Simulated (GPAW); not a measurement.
# NiMoIrPdW (Cm) in GPAW: single point with PBE+D3

Aim: the single point of NiMoIrPdW with PBE+D3.

Program: GPAW 26.7.0. These are calculated values, not measurements. Logs are shortened: lines on timing, memory, paths and dates and some standing lists are left out, and cuts for length are marked. The log counts tension as positive stress, the text compression.

## (1) The structure

Symmetry: Cm, No. 8, monoclinic system. Conventional cell: a = 4.689 Å, b = 2.863 Å, c = 11.144 Å, α = 90.00°, β = 101.20°, γ = 90.00°. Ni (site symmetry m) has 3 Ir at 2.59 to 2.61 Å and 3 Pd at 2.67 to 2.68 Å and 6 Ni at 2.75 to 2.86 Å as nearest neighbours. Mo (site symmetry m) is surrounded by 3 Ir at 2.68 Å and 6 Mo at 2.75 to 2.86 Å and 2 W at 2.78 Å. Around Pd (site symmetry m) lie 3 Ni at 2.67 to 2.68 Å and 3 W at 2.74 to 2.75 Å and 6 Pd at 2.75 to 2.86 Å. Ir (site symmetry m) is surrounded by 3 Ni at 2.59 to 2.61 Å and 3 Mo at 2.68 Å and 6 Ir at 2.75 to 2.86 Å. Around W (site symmetry m) lie 3 Pd at 2.74 to 2.75 Å and 6 W at 2.75 to 2.86 Å and 2 Mo at 2.78 Å.

The cell was built by a generator and needn't be a form met in nature.

## (2) Single point, PBE+D3, collinear spin, ferromagnetic start

run.py reads:

```python
from ase import Atoms
from ase.calculators.mixing import SumCalculator
from ase.dft.bandgap import bandgap
from ase.io import write
from ase.units import GPa
from dftd3.ase import DFTD3
from gpaw import GPAW, PW

atoms = Atoms(['Ni', 'Mo', 'Pd', 'Ir', 'W'],
              cell=[[2.3446, -1.43138, 0.00906],
                    [2.3446, 1.43138, 0.00906],
                    [-2.206, 0.0, 10.92374]],
              scaled_positions=[[0.49838, 0.49838, 0.29525],
                                [0.31773, 0.31773, 0.91207],
                                [0.24733, 0.24733, 0.49061],
                                [0.74982, 0.74982, 0.10802],
                                [0.68673, 0.68673, 0.69406]],
              pbc=True)
atoms.set_initial_magnetic_moments([1.0, 1.0, 0.0, 0.6, 0.0])

calc = GPAW(mode=PW(600),
            xc='PBE',
            kpts={'size': (6, 6, 2), 'gamma': True},
            occupations={'name': 'fermi-dirac', 'width': 0.05},
            nbands=64,
            convergence={'density': 1e-05, 'energy': 1e-05},
            maxiter=150,
            txt='gpaw.txt')
atoms.calc = SumCalculator([calc, DFTD3(method='pbe', damping='d3zero')])
energy = atoms.get_potential_energy()
forces = atoms.get_forces()
stress = atoms.get_stress()
calc.write('gs.gpw')
write('result.traj', atoms)
print(f'Energy: {energy:.6f} eV')
print('Forces (eV/A):')
print(forces.round(4))
print('Stress (GPa):', (stress / GPa).round(3))
print('Moments:', calc.get_magnetic_moments().round(3))
print('Fermi level:', round(calc.get_fermi_level(), 4), 'eV')
print(f'Gap: {bandgap(calc)[0]:.4f} eV, direct: {bandgap(calc, direct=True)[0]:.4f} eV')
```

Potentials or basis: GPAW PAW data sets (gpaw-data 1.2.1), pw.

On the command line:

```
$ OMP_NUM_THREADS=1 python run.py
```

gpaw.txt:

```text
__  _  _
 | _ |_)|_||  |
 |__||  | ||/\| - 26.7.0

Input parameters:
  mode=PW(ecut=600.0),
  convergence={'density': 1e-05, 'energy': 1e-05},
  kpts=MonkhorstPack(size=(6, 6, 2), gamma=True),
  maxiter=150,
  nbands=64,
  occupations=Occupations(name='fermi-dirac', width=0.05),
  xc=XC(name='PBE')

Diagonalizing LCAO Hamiltonian
Converting LCAO to pw mode

       Mo

            W

        Pd

            Ni

                Ir

Atoms  # Å, Bohr magnetons
|   | symbol |         x |         y |        z |    initial magnetic moments |
|---|--------|-----------|-----------|----------|-----------------------------|
| 0 |     Ni |  1.685682 | -0.000000 | 3.234265 | ( 0.0000,  0.0000,  1.0000) |
| 1 |     Mo | -0.522127 | -0.000000 | 9.968973 | ( 0.0000,  0.0000,  1.0000) |
| 2 |     Pd |  0.077494 | -0.000000 | 5.363778 | ( 0.0000,  0.0000,  0.0000) |
| 3 |     Ir |  3.277764 |  0.000000 | 1.193569 | ( 0.0000,  0.0000,  0.6000) |
| 4 |      W |  1.689118 | -0.000000 | 7.594175 | ( 0.0000,  0.0000,  0.0000) |

Unit cell  # Å
| periodic |         x |         y |         z |   lengths |    angles |
|----------|-----------|-----------|-----------|-----------|-----------|
|      yes |  2.344600 | -1.431380 |  0.009060 |  2.747013 | 99.538990 |
|      yes |  2.344600 |  1.431380 |  0.009060 |  2.747013 | 99.538990 |
|      yes | -2.206000 |  0.000000 | 10.923740 | 11.144260 | 62.807811 |

Number of symmetries: 2
Symmetry operations  # r_c * U_cc + t_c -> r_c
|   | kind |            matrix            |
|---|------|------------------------------|
| 0 |  E   |  1, 0, 0,  0, 1, 0,  0, 0, 1 |
| 1 |  σ   |  0, 1, 0,  1, 0, 0,  0, 0, 1 |

BZ-sampling:
  Number of BZ points: 72
  Number of IBZ points: 26

  Monkhorst-Pack size: [6, 6, 2]
  Monkhorst-Pack shift: [0.08333333333333333, 0.08333333333333333, 0.25]

K-points  # in reciprocal-cell coordinates
|     |                                coordinates |     weight |
|-----|--------------------------------------------|------------|
|   0 | (  0.00000000,   0.00000000,   0.00000000) | 0.01388889 |
|   1 | (  0.00000000,   0.00000000,   0.50000000) | 0.01388889 |
|   2 | (  0.16666667,  -0.16666667,   0.00000000) | 0.02777778 |
|   3 | (  0.16666667,  -0.16666667,   0.50000000) | 0.02777778 |
|   4 | (  0.16666667,   0.00000000,   0.00000000) | 0.05555556 |
|   5 | (  0.16666667,   0.00000000,   0.50000000) | 0.05555556 |
|   6 | (  0.16666667,   0.16666667,   0.00000000) | 0.02777778 |
|   7 | (  0.16666667,   0.16666667,   0.50000000) | 0.02777778 |
|   8 | (  0.33333333,  -0.33333333,   0.00000000) | 0.02777778 |
|   9 | (  0.33333333,  -0.33333333,   0.50000000) | 0.02777778 |
| ... |                                            |            |
|  25 | (  0.50000000,   0.50000000,   0.50000000) | 0.01388889 |

Plane wave coefficients: 2490
Cutoff: 600.0 eV

Spin-components: 2 (collinear spins)
Bands:           64
Projectors:      30
Spin-degeneracy: 1
Datatype:        complex128

Parallelization:
  kpt:    1
  domain: 1
  band:   1

Density:
  Valence electrons: 75.0
  Components: 2
  Grid points: [16 16 63]
  Charge: 0.0  # |e|

Potential:
  Grid points: [16 16 63]

species:
  Ni:
    name:    Nickel
    Z:       28.0
    valence: 16
    core:    12
    charge:  0.0  # [|e|]
    compensation charges:
      type: gauss
      rc: 0.36  # [Å]
      lmax: 2
    cutoffs:
      filter: 2.14  # [Å]
      core: 1.98  # [Å]
    projectors
    | kind |    occ | energy [eV] | rcut [Å] |
    |------|--------|-------------|----------|
    |   4s |  2.000 |      -5.642 |    1.164 |
    |   3p |  6.000 |     -71.394 |    1.207 |
    |   4p |  0.000 |      -1.226 |    1.207 |
    |   3d |  8.000 |      -8.875 |    1.138 |
    |    s |        |      21.570 |    1.164 |
    |    d |        |      18.337 |    1.138 |

    Using partial waves for Ni as LCAO basis

  Mo:
    name:    Molybdenum
    Z:       42.0
    valence: 14
    core:    28
    charge:  0.0  # [|e|]
    compensation charges:
      type: gauss
      rc: 0.38  # [Å]
      lmax: 2
    cutoffs:
      filter: 2.16  # [Å]
      core: 1.42  # [Å]
    projectors
    | kind |    occ | energy [eV] | rcut [Å] |
    |------|--------|-------------|----------|
    |   4s |  2.000 |     -64.307 |    1.238 |
    |   5s |  1.000 |      -4.084 |    1.238 |
    |   4p |  6.000 |     -38.491 |    1.296 |
    |   5p |  0.000 |      -1.044 |    1.296 |
    |   4d |  5.000 |      -3.754 |    1.296 |
    |    d |        |      23.458 |    1.296 |

    Using partial waves for Mo as LCAO basis

  Pd:
    name:    Palladium
    Z:       46.0
    valence: 16
    core:    30
    charge:  0.0  # [|e|]
    compensation charges:
      type: gauss
      rc: 0.38  # [Å]
      lmax: 2
    cutoffs:
      filter: 2.38  # [Å]
      core: 2.28  # [Å]
    projectors
    | kind |    occ | energy [eV] | rcut [Å] |
    |------|--------|-------------|----------|
    |   5s |  0.000 |      -3.315 |    1.228 |
    |   4p |  6.000 |     -51.209 |    1.360 |
    |   5p |  0.000 |      -0.314 |    1.360 |
    |   4d | 10.000 |      -4.047 |    1.228 |
    |    s |        |      23.896 |    1.228 |
    |    d |        |      23.165 |    1.228 |

    Using partial waves for Pd as LCAO basis

  Ir:
    name:    Iridium
    Z:       77.0
    valence: 15
    core:    62
    charge:  0.0  # [|e|]
    compensation charges:
      type: gauss
      rc: 0.40  # [Å]
      lmax: 2
    cutoffs:
      filter: 2.40  # [Å]
      core: 2.36  # [Å]
    projectors
    | kind |    occ | energy [eV] | rcut [Å] |
    |------|--------|-------------|----------|
    |   6s |  2.000 |      -6.307 |    1.296 |
    |   5p |  6.000 |     -54.741 |    1.328 |
    |   6p |  0.000 |      -1.224 |    1.328 |
    |   5d |  7.000 |      -7.169 |    1.286 |
    |    s |        |      20.905 |    1.296 |
    |    d |        |      20.043 |    1.286 |

    Using partial waves for Ir as LCAO basis

  W:
    name:    Tungsten
    Z:       74.0
    valence: 14
    core:    60
    charge:  0.0  # [|e|]
    compensation charges:
      type: gauss
      rc: 0.40  # [Å]
      lmax: 2
    cutoffs:
      filter: 2.36  # [Å]
      core: 3.02  # [Å]
    projectors
    | kind |    occ | energy [eV] | rcut [Å] |
    |------|--------|-------------|----------|
    |   5s |  2.000 |     -78.830 |    1.344 |
    |   6s |  2.000 |      -5.697 |    1.344 |
    |   5p |  6.000 |     -43.233 |    1.355 |
    |   6p |  0.000 |      -1.367 |    1.355 |
    |   5d |  4.000 |      -4.494 |    1.228 |
    |    d |        |      22.717 |    1.228 |

    Using partial waves for W as LCAO basis

Reference energy: -1211986.082788  # eV

eigensolver:
  PPCG
  Converge bands: occupied
  niter=2

density mixing:
  MSR1-Mixer
  Pratt-step length: 0.05
  Maximum mixing coefficient: 0.75
  Old densities: 10
  SVD Regularization: 0.005
  Good broyden scale: 1.0
  Trust region scale: 1.0
  Backstep threshold: 4.0
  History deletion threshold: 6.0
  Fourier metric: weight=20.0, sigma=0.015

occupation numbers:
  Fermi-Dirac:
    width: 0.0500  # eV

poisson solver:
  ecut: 4800.0  # eV

xc functional:
  name: PBE with 2 nearest neighbor stencil

convergence criteria:
- Maximum integral of absolute [dens]ity change: 1e-05 electrons / valence electron
- Maximum [total energy] change in last 3 cyles: 1e-05 eV / valence electron
- Maximum integral of absolute [eigenst]ate change: 4e-08 eV^2 / valence electron
maximum number of iterations: 150

SCF iterations
|iter     | |      energy | eigst |  dens |  magmom |
|---------|-|-------------|-------|-------|---------|
|iter:   1| |  -61.504971 | +0.44 |       |  +2.5872|
|iter:   2| |  -58.145237 | -0.55 | -0.72 |  +2.4857|
|iter:   3| |  -44.508851 | -1.49 | -0.80 |  +2.4299|
|iter:   4| |  -44.660767 | -2.11 | -1.10 |  +2.3173|
|iter:   5| |  -43.727900 | -2.60 | -1.08 |  +2.3217|
|iter:   6| |  -43.337283 | -2.42 | -1.21 |  +2.1055|
|iter:   7| |  -43.113279 | -2.23 | -1.36 |  +1.8117|
|iter:   8| |  -43.121183 | -2.73 | -1.55 |  +1.5593|
|iter:   9| |  -43.164818 | -2.89 | -1.67 |  +1.1496|
|iter:  10| |  -43.167739 | -3.29 | -1.85 |  +0.8462|
|iter:  11| |  -43.173730 | -3.59 | -2.22 |  +0.5087|
|iter:  12| |  -43.173603 | -4.21 | -2.45 |  +0.4375|
|iter:  13| |  -43.178765 | -4.11 | -2.65 |  +0.3221|
|iter:  14| |  -43.271066 | -3.45 | -2.45 |  +0.3117|
|iter:  15| |  -43.178024 | -3.58 | -1.93 |  +0.2430|
|iter:  16| |  -43.179573 | -4.31 | -2.58 |  +0.1604|
|iter:  17| |  -43.816207 | -2.81 | -2.39 |  +0.2516|
|iter:  18| |  -43.401277 | -3.64 | -1.49 |  +0.2505|
|iter:  19| |  -43.324869 | -4.54 | -1.67 |  +0.2490|
|iter:  20| |  -43.176515 | -3.52 | -1.75 |  +0.1743|
|iter:  21| |  -43.177023 | -4.74 | -2.64 |  +0.1426|
|iter:  22| |  -43.176884c| -5.28 | -2.80 |  +0.1314|
|iter:  23| |  -43.177407c| -5.22 | -2.96 |  +0.1076|
|iter:  24| |  -43.177282c| -5.21 | -2.91 |  +0.0820|
|iter:  25| |  -43.177465c| -5.52 | -3.10 |  +0.0852|
|iter:  26| |  -43.177468c| -5.42 | -3.36 |  +0.0682|
|iter:  27| |  -43.178130c| -5.36 | -3.12 |  +0.0442|
|iter:  28| |  -43.177452c| -5.90 | -2.97 |  +0.0415|
|iter:  29| |  -43.177420c| -6.02 | -3.53 |  +0.0218|
|iter:  30| |  -43.177410c| -6.14 | -3.54 |  +0.0159|
|iter:  31| |  -43.177693c| -6.04 | -3.52 |  +0.0184|
|iter:  32| |  -43.177414c| -6.39 | -3.17 |  +0.0070|
|iter:  33| |  -43.177420c| -7.19 | -4.17 |  +0.0013|
|iter:  34| |  -43.177421c| -8.03c| -4.44 |  +0.0012|
|iter:  35| |  -43.177422c| -7.71c| -4.54 |  +0.0011|
|iter:  36| |  -43.177422c| -7.69c| -4.73 |  +0.0004|
|iter:  37| |  -43.177423c| -8.39c| -5.06c|  +0.0003|

Converged in 37 steps
Energy contributions relative to reference atoms: (reference = -1211986.082788)

Energy contributions:
  Kinetic:          -4.596694
  Coulomb:          -6.002428
  Zero:             -0.494538
  External:          0.000000
  Xc:              -32.059188
  Entropy:          -0.049150
  Spinorbit:         0.000000
  ----------------------------
  Free energy:     -43.201998
  Extrapolated:    -43.177423

dipole moment: (1.190316, -0.000000, 3.570274)  # |e|*Ang

Total magnetic moment: (0.000000, 0.000000, 0.000348)

Local magnetic moments
|        x |        y |         z |
|----------|----------|-----------|
| 0.000000 | 0.000000 |  0.000310 |  # Ni   0
| 0.000000 | 0.000000 | -0.000099 |  # Mo   1
| 0.000000 | 0.000000 |  0.000005 |  # Pd   2
| 0.000000 | 0.000000 |  0.000236 |  # Ir   3
| 0.000000 | 0.000000 |  0.000017 |  # W    4

Fermi level: 11.965
Eigenvalues  # (at kpt = [0.000, 0.000, 0.000])
| band index |      eig [eV] | occ [0-1] |      eig [eV] | occ [0-1] |
|------------|---------------|-----------|---------------|-----------|
|          0 |       -61.932 |     1.000 |       -61.932 |     1.000 |
|        ... |               |           |               |           |
|         32 |        10.335 |     1.000 |        10.335 |     1.000 |
|         33 |        10.638 |     1.000 |        10.638 |     1.000 |
|         34 |        11.070 |     1.000 |        11.070 |     1.000 |
|         35 |        11.075 |     1.000 |        11.075 |     1.000 |
|         36 |        11.133 |     1.000 |        11.134 |     1.000 |
|         37 |        11.176 |     1.000 |        11.176 |     1.000 |
[... 8 lines left out ...]
|         46 |        15.632 |     0.000 |        15.632 |     0.000 |
|         47 |        21.253 |     0.000 |        21.253 |     0.000 |
|        ... |               |           |               |           |
|         63 |        33.753 |     0.000 |        33.753 |     0.000 |

No gap
No difference between direct/indirect transitions

Forces  # eV/Ang
|        x |       y |        z |
|----------|---------|----------|
|  0.00972 | 0.00000 |  0.02299 |  # Ni   0
| -0.07520 | 0.00000 |  0.00302 |  # Mo   1
|  0.00038 | 0.00000 | -0.07597 |  # Pd   2
| -0.01654 | 0.00000 | -0.14242 |  # Ir   3
|  0.08165 | 0.00000 |  0.19234 |  # W    4

Stress tensor  # eV/Ang^3
|        x |        y |        z |
|----------|----------|----------|
| 0.006966 | 0.000000 | 0.003235 |
| 0.000000 | 0.000744 | 0.000000 |
| 0.003235 | 0.000000 | 0.000281 |

# Writing to gs.gpw (mode='')
```

Wall time 9.4 min (1 thread of Arm Neoverse V1, shared host); peak memory 0.35 GiB.

Results:

| Quantity | Value |
| --- | --- |
| Free energy | -46.3056 eV |
| Pressure | -8.4 GPa |
| Largest force | 0.259 eV/Å |
| Band gap on the k mesh | none (metal or under the smearing width) |
| Net moment | 0.00 μB per cell |
| Dispersion energy per atom | -0.621 eV |

Forces on the atoms (eV/Å):
```
Ni   0.025  0.000 -0.087
Mo  -0.064  0.000  0.022
Pd   0.018  0.000 -0.028
Ir  -0.035  0.000 -0.161
W    0.056  0.000  0.253
```

Stress tensor (GPa, compression positive):
```
-8.89  0.00 -0.65
 0.00 -8.15  0.00
-0.65  0.00 -8.07
```

Caveat: the k mesh is coarse (spacing up to 0.43 Å⁻¹), so the values aren't converged; the stock nickel data set gives pressures a few GPa off other programs; pairwise dispersion overbinds metals, which lowers pressure and volume. The run has no spin-orbit coupling, so splittings on Ir, W are missing.
